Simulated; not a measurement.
# BC5: what a guessed cell relaxes into, part 3 of 4

Aim: relax a trial structure of BC5 and see where it ends.

DFT PBE, scalar-relativistic, plane waves, PAW. The steps go on from the part before.

## Step 5: Another rough relaxation

The end of the coarse run is made exact in the group found at a tolerance of 0.06 Å and reduced to its primitive cell.

The input, input.yaml:

```yaml
crystal:
  lattice:
    - [0.0, 2.96804311, 2.96804311]
    - [2.96804311, 0.0, 2.96804311]
    - [2.96804311, 2.96804311, 0.0]
  atoms:
    - { symbol: B, position: [0.0, 0.0, 0.0] }
    - { symbol: C, position: [0.25, 0.25, 0.25] }
    - { symbol: C, position: [0.6569653045, 0.6569653045, 0.6569653045] }
    - { symbol: C, position: [0.0291040866, 0.6569653045, 0.6569653045] }
    - { symbol: C, position: [0.6569653045, 0.6569653045, 0.0291040866] }
    - { symbol: C, position: [0.6569653045, 0.0291040866, 0.6569653045] }
basis:
  ecutwfc: 420
kpoints:
  mp_grid: { grid: [6, 6, 6] }
hamiltonian:
  xc: pbe
scf:
  occupations: { method: gaussian, width: 0.1 }
  lower_state_search: "off"
output:
  forces: true
  stress: true
  eigenvalues: true
relax:
  adjacent_minimum: "off"
  f_tol: 0.04
  max_steps: 70
  cell: { stress_tol: 0.4 }
```

On the command line:

```console
dft run input.yaml --threads 1 --pin off --max-ram 2560MiB --backend cpu --events-out ev --progress --plain --runs-dir out
```

The log of the run:

```text
Warning: RAYON_NUM_THREADS=1 ignored (pool sized by the plan → 1); use --threads N
Engine: dft, aarch64-unknown-linux-gnu
Pseudopotentials: kind: paw
Pseudopotential: B, paw, valence charge 3, recommended cutoff 420 eV (normal), B.paw
Pseudopotential: C, paw, valence charge 4, recommended cutoff 420 eV (normal), C.paw
Functional definition: PBE
  parameter kappa = 0.804
  parameter beta = 0.06672455060314922
  exchange = pbe_x(kappa = kappa, mu = beta*pi^2/3)
  correlation = pbe_c(beta = beta)
Crystal: 6 atoms, lattice volume = 52.293 Å³
Basis set: ecut = 420 eV, 965 PW (Γ), exchange–correlation on 60×60×60 points (8 copies of the dense FFT grid, shifted against one another)
Bands: 18, of which v1, the nominal top of the filled ones, is band 12 counted from 1 (11 counted from 0)
Symmetry: 24 space group operations
Space group: F-43m (ITA 216), of the structure as read, at distance tolerance 3.7e-5 Å
k-points: 16 of 216 (time reversal used)
Non-local potential: B, projectors of the file, l = 0: 2, l = 1: 2, l = 2: 1
Non-local potential: C, projectors of the file, l = 0: 2, l = 1: 2, l = 2: 1
PAW form: soft (Blöchl's): semilocal exchange-correlation on the pseudo side does not see the compensation charge
PAW one-centre angular grid: B, 110 points (default); XC on 64 Gauss nodes
PAW one-centre angular grid: C, 110 points (default); XC on 64 Gauss nodes
Initial density: superposition of atomic densities (neutral atoms: chi_scale 0, normalization atom), corrected by the library's trained network
Initial wavefunctions: pseudopotential atomic-orbital guess
Functional: x = pbe(κ = 0.804, μ = 0.2195149727645171), c = pbe(β = 0.06672455060314922)
SCF iter   1: F=—  HF=-1387.097739 eV  |F-HF|=—  |Δ(HF+E_count)|=         —  Δρ=1.52e-2  dr2=2.11e-1  ethr=1.77e-3  ⟨swp⟩=5.4  Hψ=1347  notcnv=0
preconditioner: auto → none  [insulator: Δε(μ)=0.250 eV  Ē_g=9.180 eV  σ=0.100 eV  W_gap=0.56  n_scr=14 (ndim 8)  ℏωp=24.6 eV  f_vac=0.000  D(μ)=2.13/eV (n_scr^D=14)  ε∞_Penn≈8.2]
SCF iter   2: F=—  HF=-1387.078375 eV  |F-HF|=—  |Δ(HF+E_count)|=   1.94e-2  Δρ=6.57e-3  dr2=3.70e-2  ethr=9.18e-4  ⟨swp⟩=1.0  Hψ=416  notcnv=0
SCF iter   3: F=—  HF=-1387.075821 eV  |F-HF|=—  |Δ(HF+E_count)|=   2.55e-3  Δρ=6.66e-4  dr2=2.38e-4  ethr=1.61e-4  ⟨swp⟩=1.0  Hψ=274  notcnv=0
SCF iter   4: F=—  HF=-1387.075826 eV  |F-HF|=—  |Δ(HF+E_count)|=   4.71e-6  Δρ=3.20e-4  dr2=3.77e-5  ethr=1.03e-6  ⟨swp⟩=2.0  Hψ=445  notcnv=0
SCF iter   5: F=—  HF=-1387.075834 eV  |F-HF|=—  |Δ(HF+E_count)|=   8.79e-6  Δρ=9.49e-5  dr2=1.66e-6  ethr=1.64e-7  ⟨swp⟩=2.9  Hψ=487  notcnv=0  defer=1
SCF iter   6: F=-1387.075838 eV  HF=-1387.075838 eV  |F-HF|=1.57e-7  |Δ(HF+E_count)|=   3.74e-6  Δρ=1.97e-5  dr2=8.22e-8  ethr=4.35e-10  ⟨swp⟩=7.5  Hψ=1276  notcnv=0
SCF 1 converged in 6 iterations: F = -1387.075838 eV  dr2 = 8.22e-8
relax step   1: F+E_penalty+E_count = -1387.07583829 eV  Δ(F+E_penalty+E_count) = +0.000e0 eV  max|allowed force component| = 2.678e-1 eV/Å  Δτ_max = 0.0000 Å  P = -0.632 GPa  Ω = 52.293 Å³  (6 SCF iters, dr2 threshold 1.00e-7 eV, accepted)
Crystal: 6 atoms, lattice volume = 50.864 Å³
Initial density: handed on by an earlier stage of this run
Initial wavefunctions: those handed on with the density
iter 1 solved again at ethr=4.31e-6 eV; its pass at ethr=3.10e-3 eV (dr2=9.91e-4 eV) is discarded
SCF iter   1: F=—  HF=-1387.095566 eV  |F-HF|=—  |Δ(HF+E_count)|=         —  Δρ=1.46e-3  dr2=1.02e-3  ethr=4.31e-6  ⟨swp⟩=2.0  Hψ=1809  notcnv=0
preconditioner: auto → none  [insulator: Δε(μ)=0.268 eV  Ē_g=9.218 eV  σ=0.100 eV  W_gap=0.76  n_scr=14 (ndim 8)  ℏωp=25.0 eV  f_vac=0.000  D(μ)=2.30/eV (n_scr^D=14)  ε∞_Penn≈8.3]
SCF iter   2: F=—  HF=-1387.095457 eV  |F-HF|=—  |Δ(HF+E_count)|=   1.09e-4  Δρ=7.41e-4  dr2=2.67e-4  ethr=4.31e-6  ⟨swp⟩=1.0  Hψ=288  notcnv=0
SCF iter   3: F=—  HF=-1387.095421 eV  |F-HF|=—  |Δ(HF+E_count)|=   3.60e-5  Δρ=3.54e-5  dr2=4.88e-7  ethr=1.16e-6  ⟨swp⟩=1.0  Hψ=288  notcnv=0
iter 4 did not close the SCF: its close was put off for the readings that it lacked (scf_convergence_deferred on its scf_iter line)
SCF iter   4: F=-1387.095422 eV  HF=-1387.095422 eV  |F-HF|=8.81e-8  |Δ(HF+E_count)|=   6.30e-7  Δρ=1.69e-5  dr2=1.53e-7  ethr=2.12e-9  ⟨swp⟩=2.0  Hψ=479  notcnv=0
iter 5 did not close the SCF: its close was put off for the readings that it lacked (scf_convergence_deferred on its scf_iter line)
SCF iter   5: F=-1387.095422 eV  HF=-1387.095422 eV  |F-HF|=3.19e-9  |Δ(HF+E_count)|=   9.01e-9  Δρ=2.87e-6  dr2=4.68e-9  ethr=6.65e-10  ⟨swp⟩=2.6  Hψ=484  notcnv=0
SCF iter   6: F=-1387.095422 eV  HF=-1387.095422 eV  |F-HF|=1.11e-10  |Δ(HF+E_count)|=   1.19e-9  Δρ=6.93e-7  dr2=1.92e-10  ethr=2.03e-11  ⟨swp⟩=1.1  Hψ=806  notcnv=0
SCF 2 converged in 6 iterations: F = -1387.095422 eV  dr2 = 1.92e-10
relax step   2: F+E_penalty+E_count = -1387.09542188 eV  Δ(F+E_penalty+E_count) = -1.958e-2 eV  max|allowed force component| = 1.923e-1 eV/Å  Δτ_max = 0.0114 Å  P = +1.226 GPa  Ω = 50.864 Å³  energy of the carried Pulay correction = +3.927e-3 eV  (6 SCF iters, dr2 threshold 6.00e-7 eV, accepted)
Crystal: 6 atoms, lattice volume = 51.179 Å³
iter 1 solved again at ethr=1.36e-4 eV; its pass at ethr=3.10e-3 eV (dr2=3.12e-2 eV) is discarded
SCF iter   1: F=—  HF=-1387.103919 eV  |F-HF|=—  |Δ(HF+E_count)|=         —  Δρ=5.75e-3  dr2=3.26e-2  ethr=1.36e-4  ⟨swp⟩=1.0  Hψ=1565  notcnv=0
preconditioner: auto → none  [insulator: Δε(μ)=0.214 eV  Ē_g=9.118 eV  σ=0.100 eV  W_gap=0.66  n_scr=14 (ndim 8)  ℏωp=24.9 eV  f_vac=0.000  D(μ)=2.08/eV (n_scr^D=14)  ε∞_Penn≈8.5]
SCF iter   2: F=—  HF=-1387.098879 eV  |F-HF|=—  |Δ(HF+E_count)|=   5.04e-3  Δρ=2.57e-3  dr2=6.15e-3  ethr=1.36e-4  ⟨swp⟩=1.0  Hψ=288  notcnv=0
SCF iter   3: F=—  HF=-1387.097954 eV  |F-HF|=—  |Δ(HF+E_count)|=   9.24e-4  Δρ=6.15e-4  dr2=3.02e-4  ethr=2.67e-5  ⟨swp⟩=1.1  Hψ=289  notcnv=0
SCF iter   4: F=—  HF=-1387.097915 eV  |F-HF|=—  |Δ(HF+E_count)|=   3.99e-5  Δρ=1.91e-4  dr2=1.90e-5  ethr=1.31e-6  ⟨swp⟩=2.6  Hψ=501  notcnv=0
SCF iter   5: F=—  HF=-1387.097915 eV  |F-HF|=—  |Δ(HF+E_count)|=   2.62e-7  Δρ=6.29e-5  dr2=8.37e-7  ethr=8.24e-8  ⟨swp⟩=2.0  Hψ=460  notcnv=0
SCF iter   6: F=-1387.097916 eV  HF=-1387.097916 eV  |F-HF|=6.55e-8  |Δ(HF+E_count)|=   1.49e-6  Δρ=1.10e-5  dr2=8.67e-8  ethr=2.61e-9  ⟨swp⟩=5.1  Hψ=1255  notcnv=0
SCF 3 converged in 6 iterations: F = -1387.097916 eV  dr2 = 8.67e-8
relax step   3: F+E_penalty+E_count = -1387.09791620 eV  Δ(F+E_penalty+E_count) = -2.494e-3 eV  max|allowed force component| = 7.654e-2 eV/Å  Δτ_max = 0.0087 Å  P = -1.127 GPa  Ω = 51.179 Å³  energy of the carried Pulay correction = +3.052e-3 eV  (6 SCF iters, dr2 threshold 6.00e-7 eV, accepted)
Crystal: 6 atoms, lattice volume = 50.819 Å³
iter 1 solved again at ethr=1.19e-5 eV; its pass at ethr=3.10e-3 eV (dr2=2.74e-3 eV) is discarded
SCF iter   1: F=—  HF=-1387.100961 eV  |F-HF|=—  |Δ(HF+E_count)|=         —  Δρ=1.67e-3  dr2=2.81e-3  ethr=1.19e-5  ⟨swp⟩=1.0  Hψ=1538  notcnv=0
preconditioner: auto → none  [insulator: Δε(μ)=0.288 eV  Ē_g=9.209 eV  σ=0.100 eV  W_gap=0.78  n_scr=14 (ndim 8)  ℏωp=25.0 eV  f_vac=0.000  D(μ)=2.24/eV (n_scr^D=14)  ε∞_Penn≈8.4]
SCF iter   2: F=—  HF=-1387.100502 eV  |F-HF|=—  |Δ(HF+E_count)|=   4.58e-4  Δρ=7.14e-4  dr2=4.91e-4  ethr=1.19e-5  ⟨swp⟩=1.0  Hψ=288  notcnv=0
SCF iter   3: F=—  HF=-1387.100423 eV  |F-HF|=—  |Δ(HF+E_count)|=   7.91e-5  Δρ=1.78e-4  dr2=2.61e-5  ethr=2.14e-6  ⟨swp⟩=1.0  Hψ=288  notcnv=0
SCF iter   4: F=—  HF=-1387.100420 eV  |F-HF|=—  |Δ(HF+E_count)|=   3.87e-6  Δρ=5.83e-5  dr2=1.78e-6  ethr=1.14e-7  ⟨swp⟩=2.5  Hψ=485  notcnv=0
iter 5 did not close the SCF: its close was put off for the readings that it lacked (scf_convergence_deferred on its scf_iter line)
SCF iter   5: F=-1387.100420 eV  HF=-1387.100420 eV  |F-HF|=9.06e-8  |Δ(HF+E_count)|=   3.57e-9  Δρ=1.78e-5  dr2=7.02e-8  ethr=7.72e-9  ⟨swp⟩=2.0  Hψ=450  notcnv=0
SCF iter   6: F=-1387.100420 eV  HF=-1387.100420 eV  |F-HF|=6.79e-9  |Δ(HF+E_count)|=   1.13e-7  Δρ=3.55e-6  dr2=8.98e-9  ethr=3.05e-10  ⟨swp⟩=2.0  Hψ=995  notcnv=0
SCF 4 converged in 6 iterations: F = -1387.100420 eV  dr2 = 8.98e-9
relax step   4: F+E_penalty+E_count = -1387.10041961 eV  Δ(F+E_penalty+E_count) = -2.503e-3 eV  max|allowed force component| = 2.930e-3 eV/Å  Δτ_max = 0.0008 Å  P = -0.006 GPa  Ω = 50.819 Å³  energy of the carried Pulay correction = +4.051e-3 eV  (6 SCF iters, dr2 threshold 6.00e-7 eV, accepted)
Initial wavefunctions: pseudopotential atomic-orbital guess (no wavefunctions were taken with the density)
iter 1 solved again at ethr=6.31e-8 eV; its pass at ethr=3.10e-3 eV (dr2=1.45e-5 eV) is discarded
SCF iter   1: F=—  HF=-1387.096967 eV  |F-HF|=—  |Δ(HF+E_count)|=         —  Δρ=1.26e-4  dr2=1.23e-6  ethr=6.31e-8  ⟨swp⟩=2.9  Hψ=2108  notcnv=0
preconditioner: auto → none  [insulator: Δε(μ)=0.280 eV  Ē_g=9.199 eV  σ=0.100 eV  W_gap=0.78  n_scr=14 (ndim 8)  ℏωp=25.0 eV  f_vac=0.000  D(μ)=2.20/eV (n_scr^D=14)  ε∞_Penn≈8.4]
SCF iter   2: F=—  HF=-1387.096966 eV  |F-HF|=—  |Δ(HF+E_count)|=   2.74e-7  Δρ=6.27e-5  dr2=2.53e-7  ethr=5.34e-9  ⟨swp⟩=2.4  Hψ=453  notcnv=0
SCF iter   3: F=—  HF=-1387.096967 eV  |F-HF|=—  |Δ(HF+E_count)|=   8.03e-7  Δρ=6.57e-6  dr2=1.15e-8  ethr=1.10e-9  ⟨swp⟩=2.1  Hψ=459  notcnv=0
iter 4 did not close the SCF: its close was put off for the readings that it lacked (scf_convergence_deferred on its scf_iter line)
SCF iter   4: F=-1387.096967 eV  HF=-1387.096967 eV  |F-HF|=1.54e-10  |Δ(HF+E_count)|=   5.74e-9  Δρ=1.77e-6  dr2=8.75e-10  ethr=4.99e-11  ⟨swp⟩=2.8  Hψ=466  notcnv=0
iter 5 did not close the SCF: its close was put off for the readings that it lacked (scf_convergence_deferred on its scf_iter line)
SCF iter   5: F=-1387.096967 eV  HF=-1387.096967 eV  |F-HF|=2.27e-12  |Δ(HF+E_count)|=  2.21e-10  Δρ=3.79e-7  dr2=4.06e-11  ethr=3.80e-12  ⟨swp⟩=2.5  Hψ=475  notcnv=0
SCF iter   6: F=-1387.096967 eV  HF=-1387.096967 eV  |F-HF|=4.55e-13  |Δ(HF+E_count)|=  1.55e-11  Δρ=6.25e-8  dr2=1.38e-12  ethr=1.00e-12  ⟨swp⟩=2.0  Hψ=780  notcnv=0
SCF 5 converged in 6 iterations: F = -1387.096967 eV  dr2 = 1.38e-12
relax step   5: F+E_penalty+E_count = -1387.09696730 eV  Δ(F+E_penalty+E_count) = +3.452e-3 eV  max|allowed force component| = 3.567e-3 eV/Å  Δτ_max = 0.0000 Å  P = -0.118 GPa  Ω = 50.819 Å³  stress off target by 1.18e-1 GPa  SCF on the basis re-selected at this cell (its energy is not comparable with the rows above)  (6 SCF iters)
basis re-selected at this cell: Δ(F+E_penalty+E_count) = +3.452e-3 eV, ΔP = -0.112 GPa vs the last step (what re-selecting the basis moved, of the pressure what is left beyond the Pulay correction that the steps carried, after the strain that the cell walked since its last selection, with what the two solves' SCF thresholds leave and, on support functions, any second-order correction that the steps lacked; it is no measure of the basis error at this ecutwfc). This SCF's stress stands 1.18e-1 GPa from its target on what of the cell is left free (relax.cell.stress_tol is 4.00e-1 GPa) and its largest allowed force component is 3.57e-3 eV/Å (relax.f_tol is 4.00e-2 eV/Å): within both
SCF converged after 6 iterations
Free energy (F): -1387.096967 eV
Harris-Foulkes:  -1387.096967 eV  (|F-HF|=4.55e-13)
Internal energy: -1387.085946 eV  (E = F + TS)
E sigma→0 (E₀):  -1387.091457 eV
Entropy (-TS):   -0.011021 eV (-1.837 meV/atom)
Fermi energy:    7.663973 eV
--- Per-component energies (eV) ---
  E_band       = 18.562267
  E_kinetic    = 443.137420
  E_local      = -459.909073  (includes V_loc(G=0)·N_el)
  E_nonlocal   = 156.614395
  E_hartree    = 112.791235
  E_xc         = -260.564296
  E_vxc        = -320.226542  (∫ρ·V_xc dr)
  E_paw        = -567.241255  (= ΣΔE_a)
  E_vpaw       = -26.636412  (= ΣTr[D̂ρ^β])
  E_aug_tail   = 0.000019  (compensation charges beyond the density's cutoff)
  E_ewald      = -811.914391
  E_smearing   = -0.011021  (= −TS)
  E_closure    = -0.000000  (closes the sum)
  Σ components = -1387.096967   (vs F -1387.096967, Δ=0.00e0)
--- Forces (eV/Å), atoms counted from 1 ---
  atom   1  B      0.00000000    -0.00000000     0.00000000
  atom   2  C      0.00000000     0.00000000     0.00000000
  atom   3  C      0.00356712     0.00356712     0.00356712
  atom   4  C      0.00356712    -0.00356712    -0.00356712
  atom   5  C     -0.00356712    -0.00356712     0.00356712
  atom   6  C     -0.00356712     0.00356712    -0.00356712
  max |Σ_I F_I| component: 2.91e-16 eV/Å
--- Stress (GPa, compression-positive) ---
       -0.118458      -0.000000       0.000000
       -0.000000      -0.118458       0.000000
        0.000000       0.000000      -0.118458
  P = ⅓ Tr σ = -0.1185 GPa (-1.185 kbar)
--- Band table (eV; the first three rows and the last of 16) ---
  k-point 0: bands = ["-12.8946", "-3.7146", "-1.1002", "-1.1002", "-1.1002", "3.0917", "4.2671", "4.2671", "4.2671", "5.4192", "5.4192", "5.8460", "6.5773", "6.5773", "6.5773", "12.3045", "12.3045", "12.3045"]
  k-point 1: bands = ["-12.8141", "-4.1525", "-1.1766", "-1.1766", "-0.8284", "2.3881", "3.9740", "4.1502", "4.1502", "4.9910", "4.9910", "6.8231", "7.7191", "7.8367", "7.8367", "11.6319", "12.0323", "12.0323"]
  k-point 2: bands = ["-12.6421", "-4.8694", "-1.3043", "-1.3043", "-0.4508", "1.2251", "3.2627", "3.2627", "4.7189", "6.1178", "6.1178", "7.7213", "8.9449", "9.2969", "9.2969", "10.9534", "10.9534", "11.2567"]
  k-point 15: bands = ["-12.4502", "-3.7531", "-3.7011", "-2.8894", "-0.7319", "2.8199", "2.9407", "5.0453", "6.0322", "6.8341", "7.0528", "7.7546", "7.9115", "9.2992", "9.3189", "11.1175", "11.6620", "11.9821"]
--- Relaxed structure (4 steps of the walk, 4 accepted, 1 SCFs on fresh bases) ---
  F+E_penalty+E_count = -1387.09696730 eV   max|allowed force component| = 3.567e-3 eV/Å   (the final SCF, on the basis selected at the relaxed cell)
  cell:  # Å, volume = 50.8189 Å³
    - [-2.7119269923954795e-34, 2.9398946673084403, 2.9398946673084403]
    - [2.9398946673084403, 3.233718664600693e-33, 2.9398946673084403]
    - [2.9398946673084403, 2.9398946673084403, 3.934332148862344e-33]
  atoms:
    - { symbol: B, position: [-3.0288788539616665e-19, 1.659034146139807e-19, 1.1110962630110584e-19] }
    - { symbol: C, position: [0.25, 0.25, 0.25] }
    - { symbol: C, position: [0.6550935607383558, 0.6550935607383558, 0.6550935607383558] }
    - { symbol: C, position: [0.03471931778493287, 0.6550935607383558, 0.6550935607383557] }
    - { symbol: C, position: [0.6550935607383558, 0.6550935607383558, 0.03471931778493287] }
    - { symbol: C, position: [0.6550935607383558, 0.03471931778493287, 0.6550935607383557] }
```

Run time: 7 s. Hardware: 1 thread of Arm Neoverse V2, shared host; peak memory 0.3 GiB.

Relaxation path:

| step | E - E(step 1) (eV/cell) | largest force component (eV/Å) | pressure (GPa) | volume (Å³) |
| --- | --- | --- | --- | --- |
| 1 | 0.0000 | 0.2678 | -0.63 | 52.29 |
| 2 | -0.0196 | 0.1923 | 1.23 | 50.86 |
| 3 | -0.0221 | 0.0765 | -1.13 | 51.18 |
| 4 | -0.0246 | 0.0029 | -0.01 | 50.82 |
| 5 | -0.0211 | 0.0036 | -0.12 | 50.82 |

Step 1 is the start. Step 5 repeats the geometry before it on a plane-wave basis chosen anew for that cell, so its energy need not be comparable with the rows above.

Lengths and angles in the start's conventional setting:

|  | before | after | change |
| --- | --- | --- | --- |
| a (Å) | 5.936 | 5.880 | -0.9 % |
| b (Å) | 5.936 | 5.880 | -0.9 % |
| c (Å) | 5.936 | 5.880 | -0.9 % |
| volume (Å³/atom) | 8.72 | 8.47 | -2.8 % |
| shortest distance (Å) | 1.562 | 1.578 | +1.0 % |
| space group (0.01 Å) | F-43m | F-43m | same |

Forces and stress were held to the start's 24 operations: a distortion of lower symmetry was not tested.

## Step 6: Spin check on a coarse mesh

The input, input.yaml:

```yaml
crystal:
  lattice:
    - [0.0, 2.9398946673, 2.9398946673]
    - [2.9398946673, 0.0, 2.9398946673]
    - [2.9398946673, 2.9398946673, 0.0]
  atoms:
    - { symbol: B, position: [0.0, 0.0, 0.0] }
    - { symbol: C, position: [0.75, 0.75, 0.75], spin: 1.0 }
    - { symbol: C, position: [0.3449064393, 0.9652806822, 0.3449064393], spin: 1.0 }
    - { symbol: C, position: [0.3449064393, 0.3449064393, 0.9652806822], spin: 1.0 }
    - { symbol: C, position: [0.3449064393, 0.3449064393, 0.3449064393], spin: 1.0 }
    - { symbol: C, position: [0.9652806822, 0.3449064393, 0.3449064393], spin: 1.0 }
basis:
  ecutwfc: 420
kpoints:
  mp_grid: { grid: [6, 6, 6] }
hamiltonian:
  xc: pbe
scf:
  occupations: { method: gaussian, width: 0.1 }
  lower_state_search: "off"
output:
  forces: true
  stress: true
  eigenvalues: true
  populations: true
magnetization:
  spin_polarized: true
```

On the command line:

```console
dft run input.yaml --threads 1 --pin off --max-ram 2560MiB --backend cpu --events-out ev --progress --plain --runs-dir out
```

The log of the run (excerpt; [...] marks lines left out):

```text
[...]
SCF converged after 18 iterations
Magnetization: 0.0000 μB (11.5000 up, 11.5000 down)
Absolute magnetization: 0.0000 μB (∫|ρ↑−ρ↓|, with the PAW one-centre terms)
Spin contamination: 0.0000 ħ² per cell (⟨S²⟩ above its minimum at these occupations)
[...]
--- Löwdin populations: 6 sites ---
  site symbol       q [e]    m [muB]
     0      B      2.8408     0.0000
     1      C      3.9479     0.0000
     2      C      4.0049     0.0000
     3      C      4.0049     0.0000
     4      C      4.0049     0.0000
     5      C      4.0049     0.0000
  spilling = 0.008330 (of n_electrons = 23.000000)
```

Wall time 5.3 s (1 thread of Arm Neoverse V2, shared host); peak memory 0.29 GiB.

Per atom:

```
atom  Löwdin electrons
  B1              2.84
  C2              3.95
  C3              4.00
  C4              4.00
  C5              4.00
  C6              4.00
```

The Löwdin counts miss 0.19 of the 23 electrons, which the atomic orbitals do not span, so they are no charges.

The same cell is solved with trial moments on C. The largest site moment that stays is 0.00 μB and the cell's total 0.00 μB. The workflow keeps spin only above 0.25 μB on a site, so the next run goes without spin.

[end of part 3 of 4]
